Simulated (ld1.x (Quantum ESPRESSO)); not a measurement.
**Pseudopotential generation for I: TM, PBEsol**

Task: generate the file, and judge it by its errors in other configurations, its logarithmic derivatives, its ghosts and its cutoff.

Program: ld1.x (Quantum ESPRESSO) 7.5. Reference atom: PBEsol, fully relativistic, spherical and spin-unpolarised. All values are calculated.

### Step 1. The atom and the settings

The settings as typed:

```json
{"element": "iodine (I, Z = 53)", "type": "norm-conserving Troullier–Martins (Kleinman–Bylander form)", "frozen core": "[Kr] 4d10", "valence charge": "7", "reference configuration": "5s1.5 5p5.5", "partial waves": "5s (bound): rc 1.70 bohr; 5d channel at 0.2 Ry: rc 1.80 bohr; 5p (bound): rc 1.60 bohr", "local potential": "the p channel", "core correction": "a·sin(br)/r model core inside 0.95 bohr"}
```

The nodes and maxima of the atom's own shells, from an earlier all-electron run, set the scale for the radii.

All-electron outer shells of the reference configuration (PBEsol, scalar-relativistic, ld1.x):

```csv
shell,level (eV),outermost node (bohr),outermost maximum (bohr)
4p,-128.06,0.37,0.72
4d,-50.87,0.35,0.78
5s,-17.81,0.88,1.70
5p,-7.37,0.96,2.02
```

### Step 2. Generating the potential

I.in reads:

```
 &input
   title='I', zed=53., rel=2, dft='PBESOL', iswitch=3,
   config='[Kr] 4d10 5s1.5 5p5.5 5d-2', rel_dist='average',
   nld=5, rlderiv=1.95, eminld=-3.0, emaxld=5.0, deld=0.02
 /
 &inputp
   pseudotype=2, tm=.true., lloc=1,
   nlcc=.true., rcore=0.95,
   file_pseudopw='I.UPF', file_wfcaegen='ae.wfc', file_wfcncgen='nc.wfc', file_beta='beta', file_chi='chi'
 /
3
5S  1  0   1.50   0.00  1.70  1.70  0.0
5D  3  2  -2.00   0.20  1.80  1.80  0.0
5P  2  1   5.50   0.00  1.60  1.60  0.0
 &test
   configts(1)='5s1.5 5p5.5'
 /
```

On the command line:

```
$ ld1.x < I.in > I.out
```

Output in I.out (without the banner and most projector matrices):

```text
     Program LD1 v.7.5
     --------------------------- All-electron run ----------------------------

     I
     dirac relativistic calculation

     atomic number is 53.00
     dft =PBESOL   lsd =0 sic =0 latt =0  beta=0.20 tr2=1.0E-14
     Exchange-correlation= PBESOL
                           (   1   4  10   8   0   0   0)
     mesh =1247 r(mesh) =  99.95380 a.u. xmin = -7.00 dx = 0.01250
     1 Ry =  13.60569312 eV, c = 137.03599908

     n l j   nl                  e(Ry)          e(Ha)          e(eV)
     Spin orbit split results
     1 0 0.5 1S 1( 2.00)     -2421.4224     -1210.7112    -32945.1297
     2 0 0.5 2S 1( 2.00)      -374.0505      -187.0252     -5089.2158
     2 1 0.5 2P 1( 2.00)      -350.9938      -175.4969     -4775.5134
     2 1 1.5 2P 1( 4.00)      -329.0537      -164.5269     -4477.0043
     3 0 0.5 3S 1( 2.00)       -75.5201       -37.7601     -1027.5037
     3 1 0.5 3P 1( 2.00)       -65.9869       -32.9934      -897.7970
     3 1 1.5 3P 1( 4.00)       -61.8587       -30.9293      -841.6304
     4 0 0.5 4S 1( 2.00)       -13.2912        -6.6456      -180.8365
     4 1 0.5 4P 1( 2.00)        -9.9641        -4.9821      -135.5685
     4 1 1.5 4P 1( 4.00)        -9.1573        -4.5786      -124.5911
     3 2 1.5 3D 1( 4.00)       -45.0498       -22.5249      -612.9343
     3 2 2.5 3D 1( 6.00)       -44.1814       -22.0907      -601.1191
     4 2 1.5 4D 1( 4.00)        -3.8096        -1.9048       -51.8329
     4 2 2.5 4D 1( 6.00)        -3.6833        -1.8417       -50.1142
     5 0 0.5 5S 1( 1.50)        -1.3076        -0.6538       -17.7914
     5 1 0.5 5P 1( 1.83)        -0.5939        -0.2969        -8.0798
     5 1 1.5 5P 1( 3.67)        -0.5180        -0.2590        -7.0471
     Averaged results
     1 0     1S 1( 2.00)     -2421.4224     -1210.7112    -32945.1297
     2 0     2S 1( 2.00)      -374.0505      -187.0252     -5089.2158
     2 1     2P 1( 6.00)      -336.3671      -168.1835     -4576.5074
     3 0     3S 1( 2.00)       -75.5201       -37.7601     -1027.5037
     3 1     3P 1( 6.00)       -63.2348       -31.6174      -860.3526
     4 0     4S 1( 2.00)       -13.2912        -6.6456      -180.8365
     4 1     4P 1( 6.00)        -9.4262        -4.7131      -128.2502
     3 2     3D 1(10.00)       -44.5288       -22.2644      -605.8452
     4 2     4D 1(10.00)        -3.7339        -1.8669       -50.8017
     5 0     5S 1( 1.50)        -1.3076        -0.6538       -17.7914
     5 1     5P 1( 5.50)        -0.5433        -0.2716        -7.3913

     final scf error:  4.2E-15 reached in  25 iterations

     Etot =  -14231.727209 Ry,   -7115.863605 Ha, -193632.513022 eV

     Ekin =   15084.278302 Ry,    7542.139151 Ha,  205232.061559 eV
     Encl =  -34592.807128 Ry,  -17296.403564 Ha, -470659.118045 eV
     Eh   =    5633.915906 Ry,    2816.957953 Ha,   76653.330895 eV
     Exc  =    -357.114289 Ry,    -178.557145 Ha,   -4858.787430 eV

     normalization and overlap integrals

     s(1S/1S) =  1.000000  <r> =   0.0272  <r2> =    0.0010  r(max) =   0.0175
     s(2S/2S) =  1.000000  <r> =   0.1168  <r2> =    0.0161  r(max) =   0.0995
     s(2P/2P) =  1.000000  <r> =   0.0985  <r2> =    0.0119  r(max) =   0.0765
     s(2P/2P) =  1.000000  <r> =   0.1042  <r2> =    0.0132  r(max) =   0.0814
     s(3S/3S) =  1.000000  <r> =   0.3140  <r2> =    0.1128  r(max) =   0.2843
     s(3P/3P) =  1.000000  <r> =   0.3042  <r2> =    0.1075  r(max) =   0.2738
     s(3P/3P) =  1.000000  <r> =   0.3157  <r2> =    0.1156  r(max) =   0.2843
     s(4S/4S) =  1.000000  <r> =   0.7400  <r2> =    0.6190  r(max) =   0.6820
     s(4P/4P) =  1.000000  <r> =   0.7728  <r2> =    0.6809  r(max) =   0.6992
     s(4P/4P) =  1.000000  <r> =   0.8011  <r2> =    0.7317  r(max) =   0.7259
     s(3D/3D) =  1.000000  <r> =   0.2866  <r2> =    0.0973  r(max) =   0.2299
     s(3D/3D) =  1.000000  <r> =   0.2902  <r2> =    0.0996  r(max) =   0.2327
     s(4D/4D) =  1.000000  <r> =   0.9145  <r2> =    0.9799  r(max) =   0.7728
     s(4D/4D) =  1.000000  <r> =   0.9261  <r2> =    1.0049  r(max) =   0.7825
     s(5S/5S) =  1.000000  <r> =   1.9565  <r2> =    4.3406  r(max) =   1.6984
     s(5P/5P) =  1.000000  <r> =   2.3682  <r2> =    6.4715  r(max) =   1.9488
     s(5P/5P) =  1.000000  <r> =   2.4895  <r2> =    7.1635  r(max) =   2.0487

     ------------------------ End of All-electron run ------------------------

     --------------------- Generating NC pseudopotential ---------------------

      Generating local pot.: lloc=1, j= 0.50, matching radius rcloc =   1.6000

      Generating local pot.: lloc=1, j= 1.50, matching radius rcloc =   1.6000

      Computing core charge for nlcc:

       r > 0.96 : true rho core
       r < 0.96 : rho core = a sin(br)/r    a=  33.56  b=   2.61

      Integrated core pseudo-charge :  18.75

     Fully relativistic calculation: |psi|^2

     Wfc 5S LC norm =  0.99988297 SC norm =  0.00011164 missing  0.00000539

      Wfc   5S  rcut= 1.698  Using Troullier-Martins method

      Wfc   5D  rcut= 1.786  Using Troullier-Martins method

      Wfc   5D  rcut= 1.786  Using Troullier-Martins method

     ------------------- End of pseudopotential generation -------------------

     [... the all-electron block is printed once more ...]


     Computing logarithmic derivative in   1.96105
     Computing logarithmic derivative in   1.96105
     Computing the partial wave expansion
     R is outside the sphere for l=    0 j= 0.50
       no projector for channel:   1
       no projector for channel:   1
     R is outside the sphere for l=    2 j= 1.50
     R is outside the sphere for l=    2 j= 2.50

     ---------------------- Testing the pseudopotential ----------------------

     I
     dirac relativistic calculation

     atomic number is 53.00   valence charge is  7.00
     dft =PBESOL   lsd =0 sic =0 latt =0  beta=0.20 tr2=1.0E-14
     mesh =1247 r(mesh) =  99.95380 xmin = -7.00 dx = 0.01250

     n l  j  nl             e AE (Ry)       e PS (Ry)    De AE-PS (Ry)
     1 0 0.5 5S   1( 1.50)       -1.30765       -1.30766        0.00001
     2 1 0.5 5P   1( 1.83)       -0.59386       -0.53991       -0.05394  !
     2 1 1.5 5P   1( 3.67)       -0.51795       -0.53991        0.02196  !

     eps = 6.3E-15  iter = 18

     Etot =  -14231.727209 Ry,   -7115.863605 Ha, -193632.513022 eV
     Etotps =   -62.643252 Ry,     -31.321626 Ha,    -852.304861 eV

     Ekin =       6.577157 Ry,       3.288579 Ha,      89.486786 eV
     Encl =     -42.233877 Ry,     -21.116939 Ha,    -574.621175 eV
     Ehrt =      18.830678 Ry,       9.415339 Ha,     256.204431 eV
     Ecxc =     -45.451572 Ry,     -22.725786 Ha,    -618.400146 eV
     (Ecc =     -39.900182 Ry,     -19.950091 Ha,    -542.869631 eV)
     Epseu=      -0.365638 Ry,      -0.182819 Ha,      -4.974757 eV

     ---------------------- End of pseudopotential test ----------------------
```

It took 1.7 s on 1 thread, shared host. (Generation and the later configuration tests together.)

### Step 3. Testing the new file in other configurations

I.test.in reads:

```
 &input
   title='I', zed=53., rel=2, dft='PBESOL', iswitch=2,
   config='[Kr] 4d10 5s1.5 5p5.5 5d-2', rel_dist='average'
 /
 &test
   file_pseudo='I.UPF', nconf=8,
   configts(1)='5s1.5 5p5.5',
   configts(2)='5s2 5p5',
   configts(3)='5s2 5p4',
   configts(4)='5s2 5p3',
   configts(5)='5s1 5p6',
   configts(6)='5s2 5p4.5',
   configts(7)='5s1 5p5',
   configts(8)='5s2 5p2'
 /
```

On the command line:

```
$ ld1.x < I.test.in > I.test.out
```

I.test.out, the pseudopotential blocks:

```text
     ---------------------- Testing the pseudopotential ----------------------

     I
     dirac relativistic calculation

     atomic number is 53.00   valence charge is  7.00
     dft =PBESOL   lsd =0 sic =0 latt =0  beta=0.20 tr2=1.0E-14
     mesh =1247 r(mesh) =  99.95380 xmin = -7.00 dx = 0.01250

     n l  j  nl             e AE (Ry)       e PS (Ry)    De AE-PS (Ry)
     1 0 0.5 5S   1( 1.50)       -1.30765       -1.30766        0.00001
     2 1 0.5 5P   1( 1.83)       -0.59386       -0.53991       -0.05394  !
     2 1 1.5 5P   1( 3.67)       -0.51795       -0.53991        0.02196  !

     eps = 7.0E-15  iter = 18

     Etot =  -14231.727209 Ry,   -7115.863605 Ha, -193632.513022 eV
     Etotps =   -62.643252 Ry,     -31.321626 Ha,    -852.304862 eV

     Ekin =       6.577157 Ry,       3.288579 Ha,      89.486784 eV
     Encl =     -42.233877 Ry,     -21.116939 Ha,    -574.621175 eV
     Ehrt =      18.830678 Ry,       9.415339 Ha,     256.204431 eV
     Ecxc =     -45.451572 Ry,     -22.725786 Ha,    -618.400146 eV
     (Ecc =     -39.900182 Ry,     -19.950091 Ha,    -542.869631 eV)
     Epseu=      -0.365638 Ry,      -0.182819 Ha,      -4.974757 eV

     ---------------------- End of pseudopotential test ----------------------

     ---------------------- Testing the pseudopotential ----------------------

     I
     [...]
     n l  j  nl             e AE (Ry)       e PS (Ry)    De AE-PS (Ry)
     1 0 0.5 5S   1( 2.00)       -1.28084       -1.28039       -0.00045
     2 1 0.5 5P   1( 1.67)       -0.57302       -0.52009       -0.05293  !
     2 1 1.5 5P   1( 3.33)       -0.49865       -0.52009        0.02144  !

     eps = 9.8E-16  iter = 18

     Etot =  -14232.107667 Ry,   -7116.053834 Ha, -193637.689417 eV
     Etotps =   -63.025272 Ry,     -31.512636 Ha,    -857.502515 eV
     dEtot_ae =      -0.380458 Ry
     dEtot_ps =      -0.382020 Ry,   Delta E=       0.001562 Ry

     [...]
     ---------------------- End of pseudopotential test ----------------------

     ---------------------- Testing the pseudopotential ----------------------

     I
     [...]
     n l  j  nl             e AE (Ry)       e PS (Ry)    De AE-PS (Ry)
     1 0 0.5 5S   1( 2.00)       -1.93181       -1.93043       -0.00138
     2 1 0.5 5P   1( 1.33)       -1.18851       -1.12743       -0.06108  !
     2 1 1.5 5P   1( 2.67)       -1.10359       -1.12743        0.02384  !

     eps = 9.2E-16  iter = 14

     Etot =  -14231.286154 Ry,   -7115.643077 Ha, -193626.512163 eV
     Etotps =   -62.207667 Ry,     -31.103833 Ha,    -846.378425 eV
     dEtot_ae =       0.441055 Ry
     dEtot_ps =       0.435585 Ry,   Delta E=       0.005470 Ry

     [...]
     ---------------------- End of pseudopotential test ----------------------

     ---------------------- Testing the pseudopotential ----------------------

     I
     [...]
     n l  j  nl             e AE (Ry)       e PS (Ry)    De AE-PS (Ry)
     1 0 0.5 5S   1( 2.00)       -2.65013       -2.64865       -0.00148
     2 1 0.5 5P   1( 1.00)       -1.86866       -1.79968       -0.06898  !
     2 1 1.5 5P   1( 2.00)       -1.77260       -1.79968        0.02708  !

     eps = 2.9E-15  iter = 10

     Etot =  -14229.822560 Ry,   -7114.911280 Ha, -193606.598941 eV
     Etotps =   -60.748883 Ry,     -30.374442 Ha,    -826.530663 eV
     dEtot_ae =       1.904650 Ry
     dEtot_ps =       1.894369 Ry,   Delta E=       0.010281 Ry

     [...]
     ---------------------- End of pseudopotential test ----------------------

     ---------------------- Testing the pseudopotential ----------------------

     I
     [...]
     n l  j  nl             e AE (Ry)       e PS (Ry)    De AE-PS (Ry)
     1 0 0.5 5S   1( 1.00)       -1.33371       -1.33407        0.00036
     2 1 0.5 5P   1( 2.00)       -0.61413       -0.55917       -0.05496  !
     2 1 1.5 5P   1( 4.00)       -0.53673       -0.55917        0.02244  !

     eps = 8.5E-15  iter = 21

     Etot =  -14231.343308 Ry,   -7115.671654 Ha, -193627.289782 eV
     Etotps =   -62.257581 Ry,     -31.128790 Ha,    -847.057541 eV
     dEtot_ae =       0.383901 Ry
     dEtot_ps =       0.385671 Ry,   Delta E=      -0.001770 Ry

     [...]
     ---------------------- End of pseudopotential test ----------------------

     ---------------------- Testing the pseudopotential ----------------------

     I
     [...]
     n l  j  nl             e AE (Ry)       e PS (Ry)    De AE-PS (Ry)
     1 0 0.5 5S   1( 2.00)       -1.59659       -1.59564       -0.00095
     2 1 0.5 5P   1( 1.50)       -0.87149       -0.81453       -0.05696  !
     2 1 1.5 5P   1( 3.00)       -0.79191       -0.81453        0.02262  !

     eps = 8.9E-15  iter = 20

     Etot =  -14231.773030 Ry,   -7115.886515 Ha, -193633.136440 eV
     Etotps =   -62.692449 Ry,     -31.346224 Ha,    -852.974219 eV
     dEtot_ae =      -0.045820 Ry
     dEtot_ps =      -0.049197 Ry,   Delta E=       0.003376 Ry

     [...]
     ---------------------- End of pseudopotential test ----------------------

     ---------------------- Testing the pseudopotential ----------------------

     I
     [...]
     n l  j  nl             e AE (Ry)       e PS (Ry)    De AE-PS (Ry)
     1 0 0.5 5S   1( 1.00)       -1.98673       -1.98617       -0.00056
     2 1 0.5 5P   1( 1.67)       -1.23351       -1.17089       -0.06262  !
     2 1 1.5 5P   1( 3.33)       -1.14601       -1.17089        0.02489  !

     eps = 3.7E-15  iter = 12

     Etot =  -14230.480378 Ry,   -7115.240189 Ha, -193615.549015 eV
     Etotps =   -61.398465 Ry,     -30.699233 Ha,    -835.368678 eV
     dEtot_ae =       1.246831 Ry
     dEtot_ps =       1.244787 Ry,   Delta E=       0.002045 Ry

     [...]
     ---------------------- End of pseudopotential test ----------------------

     ---------------------- Testing the pseudopotential ----------------------

     I
     [...]
     n l  j  nl             e AE (Ry)       e PS (Ry)    De AE-PS (Ry)
     1 0 0.5 5S   1( 2.00)       -3.42050       -3.42110        0.00059
     2 1 0.5 5P   1( 0.67)       -2.59929       -2.52426       -0.07503  !
     2 1 1.5 5P   1( 1.33)       -2.49151       -2.52426        0.03275  !

     eps = 7.0E-15  iter =  8

     Etot =  -14227.660236 Ry,   -7113.830118 Ha, -193577.179031 eV
     Etotps =   -58.590896 Ry,     -29.295448 Ha,    -797.169747 eV
     dEtot_ae =       4.066973 Ry
     dEtot_ps =       4.052356 Ry,   Delta E=       0.014617 Ry

     [...]
     ---------------------- End of pseudopotential test ----------------------
```

Energies count from the reference configuration 5s1.5 5p5.5; the error is all-electron less pseudo.

| valence configuration | charge | ΔE all-electron (eV) | error AE − PS (meV) |
| --- | --- | --- | --- |
| 5s2 5p5 | 0 | -5.176 | +21 |
| 5s2 5p4 | +1 | 6.001 | +74 |
| 5s2 5p3 | +2 | 25.914 | +140 |
| 5s1 5p6 | 0 | 5.223 | -24 |
| 5s2 5p4.5 | +0.5 | -0.623 | +46 |
| 5s1 5p5 | +1 | 16.964 | +28 |
| 5s2 5p2 | +3 | 55.334 | +199 |

### Step 4. Does it scatter like the atom?

Taken from the files of the generation run. The phase is arctan(r·u′/u) with u = r·R, unwrapped, with energies in Ry. A pole is an energy at which the radial function vanishes at the test radius. The pseudo phase is shifted by a multiple of π to meet the all-electron one at the reference energy. Levels narrower than the energy grid can be missing from the poles. The last column is the largest difference on the grid between −1 and +1 Ry.

```tsv
channel	radius (bohr)	reference (Ry)	poles AE	poles PS	window around the reference with phases within 0.05 rad (Ry)	largest difference near zero (rad)
s	1.96	-1.31	2.22	2.33	the whole range	0.004
p1/2	1.96	-0.59	3.92	3.15	not even at the reference energy	0.215
p3/2	1.96	-0.52	4.41	3.15	not even at the reference energy	0.096
d3/2	1.96	0.20	none	none	-2.8 to 1.6	0.005
d5/2	1.96	0.20	none	none	-2.7 to 1.6	0.005
```

Phases (rad) along the scan:

| E (Ry) | p1/2 AE | p1/2 PS | p3/2 AE | p3/2 PS |
| --- | --- | --- | --- | --- |
| -3.00 | 1.159 | 1.164 | 1.179 | 1.164 |
| -2.52 | 1.092 | 1.104 | 1.122 | 1.104 |
| -2.04 | 0.993 | 1.017 | 1.039 | 1.017 |
| -1.56 | 0.830 | 0.881 | 0.910 | 0.881 |
| -1.08 | 0.539 | 0.646 | 0.692 | 0.646 |
| -0.60 | 0.029 | 0.224 | 0.301 | 0.224 |
| -0.12 | -0.569 | -0.375 | -0.278 | -0.375 |
| 0.36 | -0.965 | -0.856 | -0.779 | -0.856 |
| 0.84 | -1.183 | -1.132 | -1.071 | -1.132 |
| 1.32 | -1.311 | -1.292 | -1.238 | -1.292 |
| 1.80 | -1.394 | -1.395 | -1.341 | -1.395 |
| 2.28 | -1.452 | -1.469 | -1.411 | -1.469 |
| 2.76 | -1.496 | -1.528 | -1.462 | -1.528 |
| 3.24 | -1.531 | -1.580 | -1.502 | -1.580 |
| 3.72 | -1.560 | -1.632 | -1.533 | -1.632 |
| 4.20 | -1.585 | -1.692 | -1.560 | -1.692 |
| 4.68 | -1.608 | -1.775 | -1.584 | -1.775 |

### Step 5. Plane-wave convergence, by spherical Bessel functions

A separate test, outside the generator: the pseudo-atom's Hamiltonian at the reference potential is diagonalised in spherical Bessel functions j_l(qr) that vanish at 20 bohr, with q² up to the cutoff.

All-electron valence levels (Ry): 5s -1.3076, 5p1/2 -0.5939, 5p3/2 -0.5180. The lowest levels of each channel (Ry) by cutoff; the last column sums, over occupied levels, occupation times the distance from the level at 400 Ry. A positive value at high cutoff is not a bound level.

| cutoff (Ry) | s #1 | s #2 | d3/2 #1 | d5/2 #1 | p1/2 #1 | p3/2 #1 | f #1 | Σ f·Δε (mRy) |
| --- | --- | --- | --- | --- | --- | --- | --- | --- |
| 8 | -2.0421 | -1.0620 | 0.0556 | 0.0555 | -0.4999 | -0.4999 | 0.1158 | 588.6 |
| 15 | -6.2906 | -1.2945 | 0.0544 | 0.0544 | -0.5114 | -0.5114 | 0.1158 | 176.3 |
| 21 | -8.6095 | -1.2966 | 0.0483 | 0.0493 | -0.5126 | -0.5126 | 0.1158 | 166.6 |
| 35 | -9.0925 | -1.3064 | -0.2489 | -0.0740 | -0.5345 | -0.5345 | 0.1158 | 31.9 |
| 45 | -9.1481 | -1.3072 | -2.5099 | -1.3898 | -0.5387 | -0.5387 | 0.1158 | 7.6 |
| 50 | -9.1925 | -1.3072 | -3.8624 | -2.6788 | -0.5388 | -0.5388 | 0.1158 | 6.9 |
| 70 | -9.2153 | -1.3076 | -6.0726 | -5.1823 | -0.5395 | -0.5395 | 0.1158 | 2.5 |
| 90 | -9.2278 | -1.3076 | -7.2221 | -6.5463 | -0.5397 | -0.5397 | 0.1158 | 1.3 |
| 100 | -9.2297 | -1.3076 | -7.4628 | -6.8370 | -0.5397 | -0.5397 | 0.1158 | 1.0 |
| 120 | -9.2310 | -1.3076 | -7.5898 | -7.0043 | -0.5399 | -0.5399 | 0.1158 | 0.3 |
| 400 | -9.2375 | -1.3077 | -7.5993 | -7.0139 | -0.5399 | -0.5399 | 0.1158 | 0.0 |

The sum stays within 10 mRy from 45 Ry and within 1 mRy from 100 Ry. The sum leaves out empty levels, which can need more. Ghost test: ghost states, bound below the all-electron valence or empty levels of the same l: s at -125.7 eV, d3/2 at -103.4 eV, d5/2 at -95.4 eV.

### Step 6. Outcome

```
                                                quantity                                                   value
               cutoffs for 10 and 1 mRy, occupied levels                                        45 Ry and 100 Ry
                                            bound ghosts  s at -125.68 eV, d3/2 at -103.39 eV, d5/2 at -95.43 eV
                       largest miss of a reference level                                            734 meV (5p)
                            largest test error (AE − PS)                                   +199 meV, for 5s2 5p2
largest phase difference near zero energy, channels read                                               0.215 rad
```

In words: It has a bound ghost (s, d3/2, d5/2), a state that the atom doesn't have, and that rules the file out. Already in the reference configuration the 5p level is off by 734 meV: its channel is the local one, which carries no spin-orbit splitting. The worst unpolarised test, 5s2 5p2, is off by 199 meV on 55.3 eV; by total energies transferability rates as poor. That test lies far up in energy; among those under 40 eV, nearer to bonding, the largest error is 140 meV. The potential is of middling hardness: the looser tolerance needs 45 Ry. The slowest occupied level is 5p: taken alone it needs 60 Ry to come within 1 mRy, against 40 Ry for 5s. Of the channels read, p1/2 scatters worst near zero energy, by up to 0.21 rad. All of this concerns the isolated atom, not yet a solid.
